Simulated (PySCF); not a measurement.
# C5H8F2O2: runs on many settings

Aim: see how C5H8F2O2 (`FC[C@@H]1CO[C@@H](F)CO1`) answers to the choice of functional, basis, grid and SCF options, and what happens with inputs that are wrong on purpose.

The runs use PySCF 2.14.0, with density-fitted response routines of our own; the level of theory stands in each step. All values are computed, except where a source is named. Atoms count from 0, in the outputs and in this text.

## Step 1: The molecule as given

17 atoms, charge 0, multiplicity 1; geometry from: GFN2-xTB.

Bonds of the start (Å): F0–C1 1.37, C1–C2 1.53, C2–C3 1.54, C3–O4 1.43, O4–C5 1.36, C5–F6 1.39, C5–C7 1.54, C7–O8 1.41, O8–C2 1.41, C1–H9 1.09, C1–H10 1.09, C2–H11 1.10, C3–H12 1.10, C3–H13 1.09, C5–H14 1.10, C7–H15 1.10, C7–H16 1.09.

## Step 2: NMR shieldings: PBE0/cc-pVDZ-PP

What the job is given:

```
{"job": {"kind": "nmr", "xc": "PBE0", "basis": "cc-pVDZ-PP", "pop": true, "scf": {"level_shift": 0.9, "max_cycle": 54}}, "charge": 0, "multiplicity": 1}
F     -2.767424     0.775115     1.049287
C     -2.122006    -0.335851     0.577236
C     -0.634496    -0.040310     0.409247
C     -0.385222     1.072071    -0.622127
O      0.866190     0.895352    -1.286936
C      1.826884     0.267428    -0.548261
F      2.184628     1.057906     0.542369
C      1.385269    -1.110694    -0.019100
O     -0.018134    -1.233887    -0.032611
H     -2.271642    -1.140046     1.303087
H     -2.578181    -0.603017    -0.380025
H     -0.214903     0.254761     1.385081
H     -0.408565     2.055626    -0.139322
H     -1.134712     1.039545    -1.415767
H      2.724831     0.203426    -1.173465
H      1.776253    -1.238664     1.001702
H      1.764232    -1.906733    -0.660303
```

Method: PBE0/cc-pVDZ-PP.

The run is started by

```
> OMP_NUM_THREADS=1 python probes_run.py task.json out
```

This one command runs all jobs of the session in turn.

The log of the run:

```text
KeyError: 'Element f (Z=9) not found in basis cc-pVDZ-PP version 0'
```

It took 0.02 s on 1 thread of Arm Neoverse V1, shared host.

**What went wrong.** The basis cc-pVDZ-PP has no functions for an element of the molecule, so the input was refused before any integral. The remedy is to choose a basis that covers all elements.

## Step 3: Indirect couplings: LC-wPBE/pcSseg-1

Same as in step 2 but for these lines:

```diff
@@ -1,2 +1,2 @@
-{"job": {"kind": "nmr", "xc": "PBE0", "basis": "cc-pVDZ-PP", "pop": true, "scf": {"level_shift": 0.9, "max_cycle": 54}}, "charge": 0, "multiplicity": 1}
+{"job": {"kind": "j", "xc": "LC-wPBE", "basis": "pcSseg-1"}, "charge": 0, "multiplicity": 1}
 F     -2.767424     0.775115     1.049287
```

Level: LC-wPBE/pcSseg-1 indirect spin-spin coupling, non-relativistic, gas phase.

The log of the run:

```text
coarse grid: 14736 points
cycle   1  E = -544.7615861401  dE =  1.810e+00  |g| = 1.101e+00  |ddm| = 3.509e+00
cycle   2  E = -544.7629439908  dE = -1.358e-03  |g| = 1.196e+00  |ddm| = 1.164e+00
cycle   3  E = -544.9786260429  dE = -2.157e-01  |g| = 6.121e-02  |ddm| = 6.126e-01
cycle   4  E = -544.9794291026  dE = -8.031e-04  |g| = 2.318e-02  |ddm| = 6.002e-02
cycle   5  E = -544.9795457151  dE = -1.166e-04  |g| = 9.348e-03  |ddm| = 2.705e-02
cycle   6  E = -544.9795637830  dE = -1.807e-05  |g| = 2.827e-03  |ddm| = 8.159e-03
cycle   7  E = -544.9795625430  dE =  1.240e-06  |g| = 5.413e-04  |ddm| = 2.451e-03
final grid: 144640 points
cycle   8  E = -545.0921359087  dE = -7.545e-05  |g| = 1.411e-02  |ddm| = 3.077e-02
cycle   9  E = -545.0921283713  dE =  7.537e-06  |g| = 1.548e-02  |ddm| = 1.458e-02
cycle  10  E = -545.0921617279  dE = -3.336e-05  |g| = 4.146e-04  |ddm| = 6.754e-03
cycle  11  E = -545.0921617688  dE = -4.084e-08  |g| = 2.528e-04  |ddm| = 6.202e-04
cycle  12  E = -545.0921617820  dE = -1.327e-08  |g| = 6.068e-05  |ddm| = 2.212e-04
cycle  13  E = -545.0921617827  dE = -7.030e-10  |g| = 2.331e-05  |ddm| = 6.388e-05
converged SCF energy = -545.0921617827

Indirect spin-spin couplings (Hz)
  i      j    bonds     total        FC       PSO       DSO        SD
  0 F    1 C    1   -157.749  -214.454    34.002     0.793    21.910
  0 F    2 C    2     26.764    29.534    -3.327     0.162     0.395
  0 F    3 C    3      0.206     0.088    -0.027     0.167    -0.022
  0 F    4 O    4      0.333     0.097     0.112     0.098     0.025
  0 F    6 F    6     -0.245     0.003     0.188    -0.365    -0.071
  0 F    7 C    4      0.855     0.781     0.088    -0.256     0.242
  0 F    8 O    3     -5.102    -7.111     2.366     0.139    -0.497
  0 F    9 H    2     47.369    41.841    10.124    -1.095    -3.502
  0 F   10 H    2     49.470    43.685    10.253    -1.032    -3.435
  0 F   11 H    3      2.908     2.083     1.045     0.295    -0.516
  0 F   12 H    4      1.423     1.376    -0.634     0.717    -0.037
  0 F   13 H    4      0.819     0.059     0.689     0.391    -0.321
  0 F   15 H    5     -0.196    -0.163     0.706    -0.727    -0.012
  0 F   16 H    5      0.840     0.835     1.084    -1.164     0.085
  1 C    6 F    5      0.698     0.727     0.049    -0.152     0.074
  1 C    9 H    1    158.629   157.801    -0.290     1.117         -
  1 C   10 H    1    158.511   157.675    -0.314     1.149         -
  1 C   11 H    2     -5.055    -4.975    -0.209     0.129         -
  1 C   12 H    3      0.683     0.722     0.014    -0.053         -
  1 C   13 H    3      4.119     4.153    -0.338     0.305         -
  1 C   14 H    5      0.275     0.331     0.272    -0.328         -
  1 C   15 H    4     -0.308    -0.279     0.130    -0.159         -
  1 C   16 H    4      0.285     0.310     0.247    -0.273         -
  2 C    6 F    4      1.492     1.834    -0.286     0.182    -0.239
  2 C    9 H    2     -2.345    -2.278    -0.176     0.109         -
  2 C   10 H    2     -2.652    -2.644    -0.122     0.114         -
  2 C   11 H    1    154.999   153.700    -0.207     1.506         -
  2 C   12 H    2      0.374     0.352    -0.172     0.194         -
  2 C   13 H    2     -3.387    -3.386    -0.161     0.160         -
  2 C   14 H    4     -0.560    -0.473     0.312    -0.399         -
  2 C   15 H    3      1.050     1.007    -0.008     0.051         -
  2 C   16 H    3      6.961     7.046     0.397    -0.482         -
  3 C    6 F    3      1.750     0.746     0.752     0.080     0.171
  3 C    9 H    3      7.385     7.444     0.290    -0.349         -
  3 C   10 H    3      3.310     3.289    -0.189     0.210         -
  3 C   11 H    2     -0.256    -0.159    -0.276     0.179         -
  3 C   12 H    1    157.004   155.898    -0.074     1.180         -
  3 C   13 H    1    157.173   156.061    -0.078     1.191         -
  3 C   14 H    3      6.373     6.480     0.452    -0.559         -
  3 C   16 H    4     -0.180    -0.106     0.266    -0.339         -
  4 O    6 F    2    -32.978   -15.273    -9.478    -0.000    -8.226
  4 O   11 H    3     -0.343    -0.179    -0.226     0.062         -
  4 O   12 H    2     -3.773    -3.261    -0.513     0.001         -
  4 O   13 H    2    -10.417    -9.746    -0.609    -0.061         -
  4 O   14 H    2    -14.266   -14.425     0.177    -0.018         -
  4 O   15 H    3     -0.637    -0.701    -0.169     0.233         -
  4 O   16 H    3     -0.075    -0.076    -0.090     0.091         -
  5 C    6 F    1   -225.950  -255.220    10.192     1.115    17.963
  5 C   12 H    3      0.456     0.493     0.114    -0.151         -
  5 C   13 H    3      5.683     5.794     0.331    -0.442         -
  5 C   14 H    1    177.964   177.165    -0.679     1.479         -
  5 C   15 H    2     -3.044    -3.123    -0.120     0.200         -
  5 C   16 H    2      1.494     1.550    -0.239     0.183         -
  6 F    7 C    2     34.991    33.949    -0.790     0.138     1.694
  6 F    8 O    3      0.057    -0.759     0.467     0.087     0.262
  6 F    9 H    6     -0.257    -0.070     0.516    -0.678    -0.025
  6 F   10 H    6      0.166     0.334     0.876    -0.990    -0.053
  6 F   11 H    5      1.807     2.396    -2.173     1.617    -0.032
  6 F   12 H    4      4.292     4.072    -0.365     0.710    -0.125
  6 F   13 H    4     -1.279    -1.200     1.737    -1.599    -0.218
  6 F   14 H    2     49.829    52.201     2.067    -0.540    -3.898
  6 F   15 H    3     13.049    12.876     0.154     1.005    -0.986
  6 F   16 H    3     27.764    28.725     0.975    -1.545    -0.391
  7 C    9 H    4     -0.240    -0.202     0.164    -0.201         -
  7 C   10 H    4     -0.305    -0.265     0.236    -0.276         -
  7 C   11 H    3      2.913     2.848    -0.186     0.251         -
  7 C   12 H    4     -0.293    -0.205     0.219    -0.308         -
  7 C   13 H    4     -0.208    -0.129     0.225    -0.304         -
  7 C   14 H    2      5.342     5.431    -0.142     0.053         -
  7 C   15 H    1    155.398   154.255    -0.048     1.192         -
  7 C   16 H    1    153.865   152.700     0.051     1.113         -
  8 O    9 H    3     -0.253    -0.147     0.011    -0.117         -
  8 O   10 H    3     -0.031     0.119    -0.040    -0.110         -
  8 O   11 H    2     -2.158    -1.648    -0.504    -0.006         -
  8 O   12 H    3     -1.597    -1.699    -0.119     0.221         -
  8 O   13 H    3      0.009     0.068    -0.076     0.017         -
  8 O   14 H    3     -0.780    -0.901    -0.081     0.202         -
  8 O   15 H    2     -3.377    -2.925    -0.487     0.036         -
  8 O   16 H    2    -10.477    -9.824    -0.635    -0.018         -
  9 H   10 H    2     -9.447    -9.347     1.844    -1.944         -
  9 H   11 H    3      3.142     3.056    -0.168     0.254         -
  9 H   12 H    4     -0.421    -0.183     1.301    -1.540         -
  9 H   13 H    4     -0.353    -0.133     1.237    -1.456         -
  9 H   14 H    6     -0.208    -0.004     1.082    -1.287         -
  9 H   16 H    5     -0.163    -0.024     0.775    -0.915         -
 10 H   11 H    3      8.132     8.496     2.118    -2.482         -
 10 H   12 H    4     -0.224    -0.078     0.762    -0.908         -
 10 H   14 H    6     -0.182     0.005     0.920    -1.107         -
 10 H   15 H    5     -0.162     0.028     1.059    -1.250         -
 11 H   12 H    3      3.396     3.136    -0.880     1.139         -
 11 H   13 H    3      8.040     8.355     1.865    -2.181         -
 11 H   14 H    5     -0.276     0.015     1.369    -1.660         -
 11 H   15 H    4      0.570     0.282    -1.557     1.845         -
 11 H   16 H    4     -0.815    -0.532     1.555    -1.838         -
 12 H   13 H    2    -11.288   -11.285     1.618    -1.621         -
 12 H   14 H    4     -0.887    -0.565     1.560    -1.882         -
 12 H   15 H    5      0.620     0.844     0.888    -1.112         -
 12 H   16 H    5     -0.342    -0.018     1.578    -1.902         -
 13 H   14 H    4     -0.805    -0.533     1.602    -1.874         -
 13 H   15 H    5     -0.320    -0.012     1.536    -1.843         -
 13 H   16 H    5     -0.222     0.013     0.944    -1.179         -
 14 H   15 H    3      0.595     0.725     1.004    -1.134         -
 14 H   16 H    3      3.787     3.588    -0.566     0.765         -
 15 H   16 H    2    -12.630   -12.571     1.773    -1.832         -
```

Wall time 66 s (1 thread of Arm Neoverse V1, shared host); peak memory 0.9 GiB.

The basis is not made for couplings: without tight functions at the nuclei these values are rough.

Beyond four bonds or across contacts, the largest of 1 Hz or more: F6–H11 1.8 Hz.

A choice of the couplings up to four bonds, sorted by the number of bonds; isotopes 13C, 19F, 1H, 17O:

```tsv
pair	bonds	J (Hz)	Fermi contact (Hz)	dihedral (°)
C5–F6	1	-225.9	-255.2	–
C5–H14	1	178.0	177.2	–
C1–H9	1	158.6	157.8	–
C1–H10	1	158.5	157.7	–
F0–C1	1	-157.7	-214.5	–
C3–H13	1	157.2	156.1	–
C3–H12	1	157.0	155.9	–
C7–H15	1	155.4	154.3	–
C2–H11	1	155.0	153.7	–
F6–H14	2	49.8	52.2	–
F0–H10	2	49.5	43.7	–
F0–H9	2	47.4	41.8	–
F6–C7	2	35.0	33.9	–
O4–F6	2	-33.0	-15.3	–
F0–C2	2	26.8	29.5	–
O4–H14	2	-14.3	-14.4	–
H15–H16	2	-12.6	-12.6	–
H12–H13	2	-11.3	-11.3	–
F6–H16	3	27.8	28.7	-139
F6–H15	3	13.0	12.9	-19
H10–H11	3	8.1	8.5	178
H11–H13	3	8.0	8.4	-154
C3–H9	3	7.4	7.4	179
C2–H16	3	7.0	7.0	-162
C3–H14	3	6.4	6.5	-180
C5–H13	3	5.7	5.8	-149
F0–O8	3	-5.1	-7.1	178
F6–H12	4	4.3	4.1	–
C2–F6	4	1.5	1.8	–
F0–H12	4	1.4	1.4	–
F6–H13	4	-1.3	-1.2	–
```

The spin-dipole term was solved for some atoms only; pairs without it lack that part.

The response was solved for the nuclei of F, H alone, so couplings that need other nuclei can be missing.

Quadrupole couplings from the field gradients of the same density:

```tsv
atom	isotope	eQq/h (MHz)	η
O8	17O	12.4	0.94
O4	17O	-11.9	0.88
```

## Step 4: NMR shieldings: PBE0/pcSseg-1

Same as in step 3 but for these lines:

```diff
@@ -1,2 +1,2 @@
-{"job": {"kind": "j", "xc": "LC-wPBE", "basis": "pcSseg-1"}, "charge": 0, "multiplicity": 1}
+{"job": {"kind": "nmr", "xc": "PBE0", "basis": "pcSseg-1", "pop": true}, "charge": 0, "multiplicity": 1}
 F     -2.767424     0.775115     1.049287
```

Method: GIAO PBE0/pcSseg-1 NMR shielding, non-relativistic, gas phase.

The log of the run:

```text
coarse grid: 14736 points
cycle   1  E = -544.5928138218  dE =  1.364e+00  |g| = 9.176e-01  |ddm| = 3.566e+00
cycle   2  E = -544.4446293410  dE =  1.482e-01  |g| = 1.333e+00  |ddm| = 1.411e+00
cycle   3  E = -544.7297469617  dE = -2.851e-01  |g| = 7.776e-02  |ddm| = 9.095e-01
cycle   4  E = -544.7306238773  dE = -8.769e-04  |g| = 4.132e-02  |ddm| = 7.045e-02
cycle   5  E = -544.7308884323  dE = -2.646e-04  |g| = 1.129e-02  |ddm| = 3.164e-02
cycle   6  E = -544.7309072406  dE = -1.881e-05  |g| = 2.742e-03  |ddm| = 9.325e-03
cycle   7  E = -544.7309088341  dE = -1.593e-06  |g| = 4.238e-04  |ddm| = 2.529e-03
final grid: 144640 points
cycle   8  E = -544.8201754388  dE = -4.614e-05  |g| = 1.505e-02  |ddm| = 3.206e-02
cycle   9  E = -544.8201288689  dE =  4.657e-05  |g| = 2.244e-02  |ddm| = 2.173e-02
cycle  10  E = -544.8202163196  dE = -8.745e-05  |g| = 1.293e-03  |ddm| = 1.338e-02
cycle  11  E = -544.8202166702  dE = -3.506e-07  |g| = 3.593e-04  |ddm| = 1.391e-03
cycle  12  E = -544.8202166892  dE = -1.901e-08  |g| = 1.415e-04  |ddm| = 3.190e-04
cycle  13  E = -544.8202166920  dE = -2.734e-09  |g| = 2.721e-05  |ddm| = 9.191e-05
cycle  14  E = -544.8202166921  dE = -1.232e-10  |g| = 6.530e-06  |ddm| = 2.490e-05
converged SCF energy = -544.8202166921

GIAO shielding tensors (ppm)
atom      isotropic    diamagn.    paramagn.     s11        s22        s33       span
  0 F      439.312     470.685     -31.372    398.872    442.851    476.214     77.341
  1 C       98.109     240.730    -142.620     67.078     81.129    146.119     79.041
  2 C      116.346     248.600    -132.254     92.775    104.178    152.083     59.308
  3 C      117.492     244.826    -127.334     97.121    104.110    151.244     54.123
  4 O      270.798     395.586    -124.788    199.623    270.037    342.734    143.111
  5 C       79.203     243.473    -164.270     48.359     75.093    114.158     65.799
  6 F      305.193     477.091    -171.898    209.214    341.531    364.834    155.620
  7 C      111.829     244.023    -132.194     92.784    102.212    140.491     47.707
  8 O      315.943     397.472     -81.530    278.339    306.689    362.800     84.462
  9 H       26.724      27.910      -1.186     22.788     27.707     29.678      6.889
 10 H       27.210      28.589      -1.379     23.492     28.388     29.749      6.256
 11 H       27.620      31.922      -4.302     25.401     26.494     30.966      5.565
 12 H       27.306      29.699      -2.394     22.970     27.171     31.776      8.806
 13 H       27.664      29.799      -2.134     22.908     27.627     32.457      9.549
 14 H       25.896      27.677      -1.780     22.336     24.738     30.614      8.278
 15 H       27.594      29.155      -1.562     23.354     26.940     32.487      9.134
 16 H       27.544      28.765      -1.221     23.456     25.989     33.185      9.729
```

Run time: 32 s. Hardware: 1 thread of Arm Neoverse V1, shared host; peak memory 0.86 GiB.

The references, computed at this level on geometries of the same kind, shield at (ppm): 1H TMS 31.72, 13C TMS 186.9, 19F CFCl3 170.9, 17O H2O 336.1. Their shielding less the atom's gives the shift. The references are single molecules in the gas phase, so shifts against H2O, NH3, PH3, H3PO4 or CFCl3 are not on the usual liquid scales and can be off by tens of ppm.

```tsv
atoms	environment	σ (ppm)	δ (ppm)	δ scaled to CDCl3
C5	sp3 CH bonded to F and O	79.2	107.7	103.2
C1	sp3 CH2 bonded to F	98.1	88.8	84.8
C7	sp3 CH2 bonded to O	111.8	75.1	71.4
C2	sp3 CH bonded to O	116.3	70.6	67.0
C3	sp3 CH2 bonded to O	117.5	69.4	65.9
H14	hydrogen on an sp3 CH bonded to F and O	25.90	5.82	5.59
H9	hydrogen on an sp3 CH2 bonded to F	26.72	4.99	4.81
H10	hydrogen on an sp3 CH2 bonded to F	27.21	4.51	4.35
H12	hydrogen on an sp3 CH2 bonded to O	27.31	4.41	4.26
H16	hydrogen on an sp3 CH2 bonded to O	27.54	4.17	4.04
H15	hydrogen on an sp3 CH2 bonded to O	27.59	4.12	3.99
H11	hydrogen on an sp3 CH bonded to O	27.62	4.10	3.97
H13	hydrogen on an sp3 CH2 bonded to O	27.66	4.05	3.93
F6	fluorine on an sp3 carbon	305.2	-134.2	–
F0	fluorine on an sp3 carbon	439.3	-268.4	–
O4	ether oxygen	270.8	65.3	–
O8	ether oxygen	315.9	20.1	–
```

The scaled column applies a straight-line fit of computed shieldings to shifts measured in CDCl3; 19F shifts take a fit of their own (root-mean-square error 0.16 ppm for H, 1.9 ppm for C).

Charges from the same density, by scheme (e):

```tsv
atoms	Mulliken	IAO	Hirshfeld	ESP fit
F0	-0.34	-0.32	-0.11	-0.22
C1	0.24	0.05	0.02	-0.10
C2	-0.14	0.05	0.03	0.23
C3	0.18	-0.08	-0.01	0.01
O4	-0.50	-0.37	-0.14	-0.38
C5	0.35	0.32	0.12	0.40
F6	-0.35	-0.35	-0.13	-0.28
C7	0.10	-0.09	-0.01	-0.13
O8	-0.51	-0.39	-0.14	-0.37
```

Mayer bond orders: F0–C1 0.89, C1–C2 1.04, C2–C3 0.98, C3–O4 0.86, O4–C5 1.04, C5–F6 0.86, C5–C7 0.99, C7–O8 0.93, O8–C2 0.89.

Ring of atoms C2, C3, O4, C5, C7, O8: NICS(0) -3.1, NICS(1) -2.0, NICS(1)zz 0.5 ppm (means of both faces). The ring holds saturated atoms, so no π current runs round it: these values come from its σ bonds, any local π bonds and neighbouring rings, and say nothing of aromaticity.

## Step 5: Shielding tensors: B97-D/3-21G

Same as in step 4 but for these lines:

```diff
@@ -1,2 +1,2 @@
-{"job": {"kind": "nmr", "xc": "PBE0", "basis": "pcSseg-1", "pop": true}, "charge": 0, "multiplicity": 1}
+{"job": {"kind": "nmr", "xc": "B97-D", "basis": "3-21G", "pop": true, "scf": {"diis": false, "max_cycle": 59}}, "charge": -1, "multiplicity": 1}
 F     -2.767424     0.775115     1.049287
```

With the program's defaults for keys left out, this is: B97-D/3-21G.

The log of the run:

```text
RuntimeError: Electron number 73 and spin 0 are not consistent
Note mol.spin = 2S = Nalpha - Nbeta, not 2S+1
```

Wall time 0.03 s (1 thread of Arm Neoverse V1, shared host).

Why it failed: Charge and multiplicity don't fit the number of electrons: an even count needs an odd multiplicity, and the reverse. The remedy is to mend the charge or the multiplicity.

(Part 1 of 2 ends here.)
